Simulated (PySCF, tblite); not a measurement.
# CH4AsO+: diradical character

Aim: compute the diradical character of CH4AsO+ (`CO[AsH+]`).

Computed with tblite 0.8.0 and PySCF 2.14.0 and routines of our own; the level stands in each step. Atoms count from 0.

### Step 1. The starting structure

7 atoms, charge 1, high-spin multiplicity 3; geometry from: distance geometry.

### Step 2. Optimising the geometry with GFN2-xTB, multiplicity 3

Job settings and geometry (Å):

```
{"job": {"kind": "relax", "method": "GFN2-xTB"}, "charge": 1, "multiplicity": 3}
As     1.616800     0.683400    -0.591200
O      0.031900     1.091300     0.263400
C     -0.746800    -0.062800     0.300100
H      2.088500    -0.666600     0.059000
H     -0.755200    -0.567100    -0.698900
H     -1.795400     0.293800     0.468500
H     -0.439700    -0.772000     1.098700
```

Command:

```bash
$ OMP_NUM_THREADS=1 python exch_run.py task.json out
```

This one command runs all jobs of the session in turn.

What it wrote:

```text
step      E/eV     max force
  0    -272.70022    2.163
  1    -272.78821    1.114
  2    -272.83927    0.919
  3    -272.88156    0.976
  4    -272.97072    0.809
  5    -272.99904    0.661
  6    -273.05626    0.841
  7    -273.09162    0.932
  8    -273.13774    0.779
  9    -273.18056    0.760
 10    -273.22814    0.576
 11    -273.26458    0.664
 12    -273.28988    0.523
 13    -273.30147    0.409
 14    -273.31387    0.445
 15    -273.33155    0.565
 16    -273.34927    0.730
 17    -273.36481    0.488
 18    -273.37590    0.359
 19    -273.38224    0.327
 20    -273.38995    0.273
 21    -273.39513    0.222
 22    -273.39744    0.135
 23    -273.39814    0.068
 24    -273.39848    0.058
 25    -273.39882    0.064
 26    -273.39912    0.045
 27    -273.39935    0.045
 28    -273.39951    0.045
 29    -273.39968    0.051
 30    -273.39988    0.049
 31    -273.40012    0.058
 32    -273.40039    0.056
 33    -273.40076    0.072
 34    -273.40130    0.098
 35    -273.40220    0.118
 36    -273.40353    0.156
 37    -273.40482    0.128
 38    -273.40534    0.052
 39    -273.40543    0.020
 40    -273.40546    0.016
```

The steps of the relaxation: (not every step is listed)

| step | energy from step 0 (eV) | largest force (eV/Å) |
| --- | --- | --- |
| 0 | 0.0000 | 2.1627 |
| 1 | -0.0880 | 1.1142 |
| 2 | -0.1390 | 0.9194 |
| 3 | -0.1813 | 0.9760 |
| 4 | -0.2705 | 0.8094 |
| 5 | -0.2988 | 0.6611 |
| 6 | -0.3560 | 0.8407 |
| 7 | -0.3914 | 0.9317 |
| 8 | -0.4375 | 0.7794 |
| 10 | -0.5279 | 0.5756 |
| 12 | -0.5897 | 0.5225 |
| 14 | -0.6137 | 0.4453 |
| 16 | -0.6490 | 0.7298 |
| 18 | -0.6757 | 0.3585 |
| 20 | -0.6897 | 0.2734 |
| 22 | -0.6972 | 0.1349 |
| 24 | -0.6983 | 0.0583 |
| 26 | -0.6989 | 0.0454 |
| 28 | -0.6993 | 0.0453 |
| 30 | -0.6997 | 0.0485 |
| 32 | -0.7002 | 0.0564 |
| 34 | -0.7011 | 0.0976 |
| 35 | -0.7020 | 0.1178 |
| 36 | -0.7033 | 0.1557 |
| 37 | -0.7046 | 0.1285 |
| 38 | -0.7051 | 0.0519 |
| 39 | -0.7052 | 0.0200 |
| 40 | -0.7052 | 0.0158 |

Distances of close pairs at the start and the end, largest changes first:

| bond | before (Å) | after (Å) | change (Å) |
| --- | --- | --- | --- |
| As0–O1 | 1.846 | 1.778 | -0.068 |
| As0–H3 | 1.571 | 1.525 | -0.046 |
| C2–H4 | 1.119 | 1.094 | -0.025 |
| O1–C2 | 1.393 | 1.370 | -0.023 |
| C2–H5 | 1.120 | 1.108 | -0.012 |
| C2–H6 | 1.111 | 1.106 | -0.005 |

The next job starts from the end point, and lists it.

### Step 3. Relaxing the molecule at PBE0-D3(BJ)/def2-SVP, multiplicity 3

Job settings and geometry (Å):

```
{"job": {"kind": "geom", "xc": "PBE0", "basis": "def2-SVP", "d3": "d3bj", "grid": 1, "mult": 3}, "charge": 1, "multiplicity": 3}
As     1.679195     0.885886    -0.656053
O      0.339574     0.451994     0.429102
C     -0.874664    -0.164147     0.279205
H      2.572285    -0.217354    -0.098009
H     -0.983094    -0.744345    -0.642090
H     -1.681098     0.591886     0.361261
H     -1.045431    -0.794111     1.172028
```

What it wrote:

```text
step   0  E = -2350.45521357  max force = 0.013231
step   1  E = -2350.45604825  max force = 0.006533
step   2  E = -2350.45626998  max force = 0.002039
step   3  E = -2350.45634492  max force = 0.001736
step   4  E = -2350.45636237  max force = 0.001417
step   5  E = -2350.45636749  max force = 0.000586
step   6  E = -2350.45636910  max force = 0.000268
optimisation converged
```

Wall time 36 s (1 thread of Arm Neoverse N1, shared host); peak memory 0.33 GiB.

Step by step:

| step | energy from step 0 (eV) | largest force component (eV/Å) |
| --- | --- | --- |
| 0 | 0.0000 | 0.6804 |
| 1 | -0.0227 | 0.3359 |
| 2 | -0.0287 | 0.1048 |
| 3 | -0.0308 | 0.0893 |
| 4 | -0.0313 | 0.0729 |
| 5 | -0.0314 | 0.0301 |
| 6 | -0.0314 | 0.0138 |

Close pairs (by a distance rule), those that changed most:

| bond | before (Å) | after (Å) | change (Å) |
| --- | --- | --- | --- |
| As0–O1 | 1.778 | 1.812 | +0.034 |
| O1–C2 | 1.370 | 1.392 | +0.022 |
| As0–H3 | 1.525 | 1.543 | +0.018 |
| C2–H6 | 1.106 | 1.111 | +0.005 |
| C2–H4 | 1.094 | 1.098 | +0.004 |
| C2–H5 | 1.108 | 1.112 | +0.003 |

The end geometry stands in the next job.

| at the end point | value |
| --- | --- |
| point group (found at 0.08 Å tolerance) | C1 |
| ⟨S²⟩ | 2.008 |

### Step 4. Relaxing the molecule at PBE0-D3(BJ)/def2-SVP, multiplicity 1 (broken symmetry allowed)

Job settings and geometry (Å):

```
{"job": {"kind": "geom", "xc": "PBE0", "basis": "def2-SVP", "d3": "d3bj", "grid": 1, "mult": 1, "from_first": true, "bs": true}, "charge": 1, "multiplicity": 1}
As     1.660360     0.902367    -0.651924
O      0.320715     0.497302     0.499273
C     -0.879625    -0.171147     0.276223
H      2.543989    -0.245308    -0.120288
H     -0.899114    -0.752834    -0.654927
H     -1.697205     0.580576     0.320814
H     -1.042354    -0.801148     1.176272
```

What it wrote:

```text
step   0  E = -2350.45215735  max force = 0.009859
step   1  E = -2350.47292555  max force = 0.073695
step   2  E = -2350.48053035  max force = 0.054127
step   3  E = -2350.50470583  max force = 0.023676
step   4  E = -2350.51302483  max force = 0.035914
step   5  E = -2350.51454729  max force = 0.013975
step   6  E = -2350.51519811  max force = 0.004338
step   7  E = -2350.51537533  max force = 0.002854
step   8  E = -2350.51552386  max force = 0.003236
step   9  E = -2350.51562310  max force = 0.001444
step  10  E = -2350.51565959  max force = 0.001088
step  11  E = -2350.51566888  max force = 0.000361
optimisation converged
```

It took 70 s on 1 thread of Arm Neoverse N1, shared host; peak memory 0.33 GiB.

The steps of the relaxation:

| step | energy from step 0 (eV) | largest force component (eV/Å) |
| --- | --- | --- |
| 0 | 0.0000 | 0.5070 |
| 1 | -0.5651 | 3.7896 |
| 2 | -0.7721 | 2.7833 |
| 3 | -1.4299 | 1.2175 |
| 4 | -1.6563 | 1.8468 |
| 5 | -1.6977 | 0.7186 |
| 6 | -1.7154 | 0.2231 |
| 7 | -1.7202 | 0.1468 |
| 8 | -1.7243 | 0.1664 |
| 9 | -1.7270 | 0.0743 |
| 10 | -1.7280 | 0.0559 |
| 11 | -1.7282 | 0.0186 |

Close pairs (by a distance rule), those that changed most:

| bond | before (Å) | after (Å) | change (Å) |
| --- | --- | --- | --- |
| As0–O1 | 1.812 | 1.690 | -0.122 |
| O1–C2 | 1.392 | 1.435 | +0.043 |
| C2–H5 | 1.112 | 1.099 | -0.012 |
| C2–H6 | 1.111 | 1.099 | -0.011 |
| As0–H3 | 1.543 | 1.546 | +0.003 |
| C2–H4 | 1.098 | 1.100 | +0.002 |

Final coordinates:

```
As    1.8604    0.8872    0.0683
O     0.2672    0.7527    0.6163
C    -0.7852   -0.1715    0.3052
H     1.8264   -0.3241   -0.8918
H    -0.4517   -0.9259   -0.4219
H    -1.6219    0.4247   -0.0864
H    -1.0884   -0.6332    1.2557
```

| at the end point | value |
| --- | --- |
| point group (found at 0.08 Å tolerance) | Cs |
| ⟨S²⟩ | 0.000 |

### Step 5. Diradical character: CASSCF and SC-NEVPT2/def2-SVP (2,2), geometry of multiplicity 3

Job settings and geometry (Å):

```
{"job": {"kind": "cas", "basis": "def2-SVP", "active": "magnetic"}, "charge": 1, "high_spin_multiplicity": 3}
As     1.660360     0.902367    -0.651924
O      0.320715     0.497302     0.499273
C     -0.879625    -0.171147     0.276223
H      2.543989    -0.245308    -0.120288
H     -0.899114    -0.752834    -0.654927
H     -1.697205     0.580576     0.320814
H     -1.042354    -0.801148     1.176272
```

With the program's defaults for keys left out, this is: CASSCF and SC-NEVPT2/def2-SVP spin states, gas phase.

What it wrote:

```text
start orbitals: natural orbitals of the high-spin HF determinant (converged)
active space: 2 electrons in 2 orbitals, 24 closed; orbitals optimised for multiplicities 3 1
macro   0  E = -2348.5242899045  dE =  0.000e+00  |g| = 5.744e-02
macro   1  E = -2348.5254295264  dE = -1.140e-03  |g| = 2.619e-02
macro   2  E = -2348.5257510208  dE = -3.215e-04  |g| = 1.674e-02
macro   3  E = -2348.5258916943  dE = -1.407e-04  |g| = 1.330e-02
macro   4  E = -2348.5259926961  dE = -1.010e-04  |g| = 1.057e-02
macro   5  E = -2348.5261158697  dE = -1.232e-04  |g| = 1.290e-02
macro   6  E = -2348.5262807615  dE = -1.649e-04  |g| = 1.662e-02
macro   7  E = -2348.5264509649  dE = -1.702e-04  |g| = 1.509e-02
macro   8  E = -2348.5265593399  dE = -1.084e-04  |g| = 8.962e-03
macro   9  E = -2348.5266033480  dE = -4.401e-05  |g| = 4.452e-03
macro  10  E = -2348.5266154941  dE = -1.215e-05  |g| = 2.984e-03
macro  11  E = -2348.5266204229  dE = -4.929e-06  |g| = 1.891e-03
macro  12  E = -2348.5266220531  dE = -1.630e-06  |g| = 9.389e-04
macro  13  E = -2348.5266224145  dE = -3.614e-07  |g| = 4.575e-04
macro  14  E = -2348.5266224954  dE = -8.089e-08  |g| = 2.648e-04
CASSCF converged, mean energy = -2348.5266224954
2S+1 = 3  root 0  E(CAS) = -2348.52591215  E(NEVPT2) = -2349.03412022  occupations 1.000 1.000
2S+1 = 1  root 0  E(CAS) = -2348.52733284  E(NEVPT2) = -2349.04062732  occupations 1.322 0.678
2S+1 = 1  root 1  E(CAS) = -2348.38440724  E(NEVPT2) = -2349.17213340  occupations 1.997 0.003
2S+1 = 1  root 2  E(CAS) = -2348.06093364  E(NEVPT2) = -2348.27289318  occupations 2.000 0.000
D(spin-spin) = -0.0916 cm-1, E/D = 0.151
D(spin-orbit) = -1.6325 cm-1, D(total) = -1.7057 cm-1, E/D = 0.006
```

Run time: 4.5 s. Hardware: 1 thread of Arm Neoverse N1, shared host; peak memory 0.34 GiB.

J and the spin gap of this run are not to be taken as properties: root 1 of multiplicity 1 falls 83 kcal/mol below the states compared once NEVPT2 is added, so the orbitals were not made for the lowest state.

Mulliken spin populations of the high-spin state:

| atom | value (e) |
| --- | --- |
| As0 | 1.02 |
| O1 | 0.88 |
| C2 | 0.03 |
| H3 | 0.03 |
| H4 | 0.00 |
| H5 | 0.03 |
| H6 | 0.02 |

Orbitals, density, ELF and potential are computed afterwards from the orbital file.

The spin density lies nearest to O1 45 %; As0 42 %; H3 7 %.

### Step 6. Diradical character: CASSCF and SC-NEVPT2/def2-SVP (4,4), geometry of multiplicity 3

Settings changed since step 5:

```diff
@@ -1,2 +1,2 @@
-{"job": {"kind": "cas", "basis": "def2-SVP", "active": "magnetic"}, "charge": 1, "high_spin_multiplicity": 3}
+{"job": {"kind": "cas", "basis": "def2-SVP", "active": "natural", "max": 4, "thr": 0.006, "orbitals": "high"}, "charge": 1, "high_spin_multiplicity": 3}
 As     1.660360     0.902367    -0.651924
```

With the program's defaults for keys left out, this is: CASSCF and SC-NEVPT2/def2-SVP spin states, gas phase.

What it wrote:

```text
start orbitals: natural orbitals of the high-spin HF determinant (converged)
active space: 4 electrons in 4 orbitals, 23 closed; orbitals optimised for multiplicities 3
macro   0  E = -2348.5376794462  dE =  0.000e+00  |g| = 1.821e-02
macro   1  E = -2348.5380661174  dE = -3.867e-04  |g| = 1.101e-02
macro   2  E = -2348.5388421518  dE = -7.760e-04  |g| = 4.099e-02
macro   3  E = -2348.5392335286  dE = -3.914e-04  |g| = 1.833e-02
macro   4  E = -2348.5394838916  dE = -2.504e-04  |g| = 9.596e-03
macro   5  E = -2348.5396362476  dE = -1.524e-04  |g| = 7.514e-03
macro   6  E = -2348.5396657105  dE = -2.946e-05  |g| = 4.465e-03
macro   7  E = -2348.5397512642  dE = -8.555e-05  |g| = 7.550e-03
macro   8  E = -2348.5398283901  dE = -7.713e-05  |g| = 1.147e-02
macro   9  E = -2348.5399861661  dE = -1.578e-04  |g| = 1.767e-02
macro  10  E = -2348.5401472946  dE = -1.611e-04  |g| = 1.843e-02
macro  11  E = -2348.5403926587  dE = -2.454e-04  |g| = 2.457e-02
macro  12  E = -2348.5407102399  dE = -3.176e-04  |g| = 1.017e-02
macro  13  E = -2348.5408049468  dE = -9.471e-05  |g| = 6.944e-03
macro  14  E = -2348.5408248531  dE = -1.991e-05  |g| = 3.883e-03
macro  15  E = -2348.5408415075  dE = -1.665e-05  |g| = 2.482e-03
macro  16  E = -2348.5408464497  dE = -4.942e-06  |g| = 1.926e-03
macro  17  E = -2348.5408506825  dE = -4.233e-06  |g| = 1.493e-03
macro  18  E = -2348.5408546167  dE = -3.934e-06  |g| = 1.508e-03
macro  19  E = -2348.5408583630  dE = -3.746e-06  |g| = 1.457e-03
macro  20  E = -2348.5408603501  dE = -1.987e-06  |g| = 9.340e-04
macro  21  E = -2348.5408609344  dE = -5.843e-07  |g| = 4.144e-04
macro  22  E = -2348.5408610431  dE = -1.086e-07  |g| = 1.951e-04
macro  23  E = -2348.5408610678  dE = -2.479e-08  |g| = 1.057e-04
CASSCF converged, mean energy = -2348.5408610678
2S+1 = 3  root 0  E(CAS) = -2348.54086107  E(NEVPT2) = -2349.03654750  occupations 1.976 1.000 1.000 0.024
2S+1 = 3  root 1  E(CAS) = -2348.31225421  E(NEVPT2) = -2348.84453764  occupations 1.329 1.309 0.989 0.373
2S+1 = 1  root 0  E(CAS) = -2348.53658202  E(NEVPT2) = -2349.03217298  occupations 1.975 1.127 0.873 0.024
2S+1 = 1  root 1  E(CAS) = -2348.43138659  E(NEVPT2) = -2349.12719996  occupations 1.996 1.966 0.023 0.014
2S+1 = 1  root 2  E(CAS) = -2348.32362023  E(NEVPT2) = -2348.87534216  occupations 1.668 1.569 0.590 0.173
D(spin-spin) = -0.0981 cm-1, E/D = 0.083
D(spin-orbit) = -3.7817 cm-1, D(total) = -3.7400 cm-1, E/D = 0.016
```

Run time: 3.1 s. Hardware: 1 thread of Arm Neoverse N1, shared host; peak memory 0.34 GiB.

J and the spin gap of this run are not to be taken as properties: root 1 of multiplicity 1 falls 57 kcal/mol below the states compared once NEVPT2 is added, so the orbitals were not made for the lowest state; the orbitals were optimised for multiplicity 3 alone, so the other state lies too high.

### Step 7. Diradical character: HF/def2-SVP, geometry of multiplicity 3

Job settings and geometry (Å):

```
{"job": {"kind": "bs", "xc": "HF", "basis": "def2-SVP", "rks": true, "grid": 1}, "charge": 1, "high_spin_multiplicity": 3}
As     1.660360     0.902367    -0.651924
O      0.320715     0.497302     0.499273
C     -0.879625    -0.171147     0.276223
H      2.543989    -0.245308    -0.120288
H     -0.899114    -0.752834    -0.654927
H     -1.697205     0.580576     0.320814
H     -1.042354    -0.801148     1.176272
```

Method: HF/def2-SVP high-spin, broken-symmetry and restricted single points, gas phase.

What it wrote:

```text
high-spin state, multiplicity 3
final grid: 56984 points
cycle   1  E = -2348.4266407924  dE = -3.304e-01  |g| = 3.367e-01  |ddm| = 1.825e+00
cycle   2  E = -2348.5006303910  dE = -7.399e-02  |g| = 1.902e-01  |ddm| = 5.315e-01
cycle   3  E = -2348.5160842195  dE = -1.545e-02  |g| = 6.471e-02  |ddm| = 1.548e-01
cycle   4  E = -2348.5227833481  dE = -6.699e-03  |g| = 4.925e-02  |ddm| = 1.047e-01
cycle   5  E = -2348.5267619957  dE = -3.979e-03  |g| = 3.409e-02  |ddm| = 6.953e-02
cycle   6  E = -2348.5321564488  dE = -5.394e-03  |g| = 2.640e-02  |ddm| = 1.244e-01
cycle   7  E = -2348.5360860431  dE = -3.930e-03  |g| = 1.497e-02  |ddm| = 1.384e-01
cycle   8  E = -2348.5374015880  dE = -1.316e-03  |g| = 1.222e-02  |ddm| = 7.672e-02
cycle   9  E = -2348.5381372747  dE = -7.357e-04  |g| = 6.899e-03  |ddm| = 7.349e-02
cycle  10  E = -2348.5382455774  dE = -1.083e-04  |g| = 9.055e-03  |ddm| = 3.572e-02
cycle  11  E = -2348.5385248757  dE = -2.793e-04  |g| = 3.840e-03  |ddm| = 4.429e-02
cycle  12  E = -2348.5386051249  dE = -8.025e-05  |g| = 3.809e-03  |ddm| = 1.630e-02
cycle  13  E = -2348.5386977575  dE = -9.263e-05  |g| = 3.282e-03  |ddm| = 2.112e-02
cycle  14  E = -2348.5387870778  dE = -8.932e-05  |g| = 2.321e-03  |ddm| = 2.697e-02
cycle  15  E = -2348.5388378916  dE = -5.081e-05  |g| = 8.408e-04  |ddm| = 2.740e-02
cycle  16  E = -2348.5388444501  dE = -6.558e-06  |g| = 2.836e-04  |ddm| = 1.126e-02
cycle  17  E = -2348.5388447691  dE = -3.190e-07  |g| = 1.350e-04  |ddm| = 1.762e-03
cycle  18  E = -2348.5388448354  dE = -6.630e-08  |g| = 5.323e-05  |ddm| = 8.832e-04
cycle  19  E = -2348.5388448442  dE = -8.740e-09  |g| = 2.518e-05  |ddm| = 2.173e-04
converged SCF energy = -2348.5388448442

broken-symmetry state, M_S = 0, start: spins of the second site flipped
final grid: 27584 points
cycle   1  E = -2348.5350000145  dE = -1.092e-02  |g| = 4.235e-02  |ddm| = 1.166e-01
cycle   2  E = -2348.5368578481  dE = -1.858e-03  |g| = 2.045e-02  |ddm| = 5.166e-02
cycle   3  E = -2348.5375939097  dE = -7.361e-04  |g| = 8.744e-03  |ddm| = 4.624e-02
cycle   4  E = -2348.5377418640  dE = -1.480e-04  |g| = 5.669e-03  |ddm| = 1.832e-02
cycle   5  E = -2348.5378424408  dE = -1.006e-04  |g| = 3.294e-03  |ddm| = 1.851e-02
cycle   6  E = -2348.5379057235  dE = -6.328e-05  |g| = 2.575e-03  |ddm| = 1.576e-02
cycle   7  E = -2348.5379396548  dE = -3.393e-05  |g| = 2.303e-03  |ddm| = 9.573e-03
cycle   8  E = -2348.5379937705  dE = -5.412e-05  |g| = 1.979e-03  |ddm| = 1.679e-02
cycle   9  E = -2348.5380465169  dE = -5.275e-05  |g| = 1.714e-03  |ddm| = 1.858e-02
cycle  10  E = -2348.5380980021  dE = -5.149e-05  |g| = 1.406e-03  |ddm| = 2.197e-02
cycle  11  E = -2348.5381479971  dE = -4.999e-05  |g| = 9.658e-04  |ddm| = 3.030e-02
cycle  12  E = -2348.5381722283  dE = -2.423e-05  |g| = 4.879e-04  |ddm| = 2.866e-02
cycle  13  E = -2348.5381754763  dE = -3.248e-06  |g| = 2.058e-04  |ddm| = 1.054e-02
cycle  14  E = -2348.5381757746  dE = -2.983e-07  |g| = 1.487e-04  |ddm| = 3.197e-03
cycle  15  E = -2348.5381758497  dE = -7.512e-08  |g| = 7.326e-05  |ddm| = 8.237e-04
cycle  16  E = -2348.5381758678  dE = -1.806e-08  |g| = 3.693e-05  |ddm| = 3.026e-04
cycle  17  E = -2348.5381758723  dE = -4.475e-09  |g| = 2.171e-05  |ddm| = 1.324e-04
converged SCF energy = -2348.5381758723

<S^2> high spin = 2.0270, broken symmetry = 1.0236
E(HS) - E(BS) = -146.82 cm-1
J_noodleman = 146.82 cm-1
J_unprojected = 73.41 cm-1
J_yamaguchi = 146.32 cm-1

restricted closed-shell singlet
final grid: 27584 points
cycle   1  E = -2348.4339605856  dE = -3.405e-02  |g| = 7.382e-01  |ddm| = 1.166e+00
cycle   2  E = -2348.4676743050  dE = -3.371e-02  |g| = 6.285e-01  |ddm| = 8.795e-01
cycle   3  E = -2348.5407884779  dE = -7.311e-02  |g| = 2.472e-02  |ddm| = 3.889e-01
cycle   4  E = -2348.5410859074  dE = -2.974e-04  |g| = 8.331e-03  |ddm| = 3.961e-02
cycle   5  E = -2348.5411459184  dE = -6.001e-05  |g| = 3.924e-03  |ddm| = 1.751e-02
cycle   6  E = -2348.5411653637  dE = -1.945e-05  |g| = 1.486e-03  |ddm| = 1.208e-02
cycle   7  E = -2348.5411690052  dE = -3.642e-06  |g| = 4.835e-04  |ddm| = 5.904e-03
cycle   8  E = -2348.5411694514  dE = -4.462e-07  |g| = 2.493e-04  |ddm| = 1.762e-03
cycle   9  E = -2348.5411695931  dE = -1.417e-07  |g| = 1.319e-04  |ddm| = 1.014e-03
cycle  10  E = -2348.5411696436  dE = -5.059e-08  |g| = 4.895e-05  |ddm| = 7.746e-04
cycle  11  E = -2348.5411696507  dE = -7.080e-09  |g| = 2.044e-05  |ddm| = 3.073e-04
converged SCF energy = -2348.5411696507
```

It took 2.3 s on 1 thread of Arm Neoverse N1, shared host; peak memory 0.34 GiB.

J and the spin gap of this run are not to be taken as properties: a closed-shell solution lies below the broken-symmetry one.

From this job:

| quantity | value |
| --- | --- |
| closed shell less high spin | -1.5 kcal/mol |

[end of part 1 of 4]
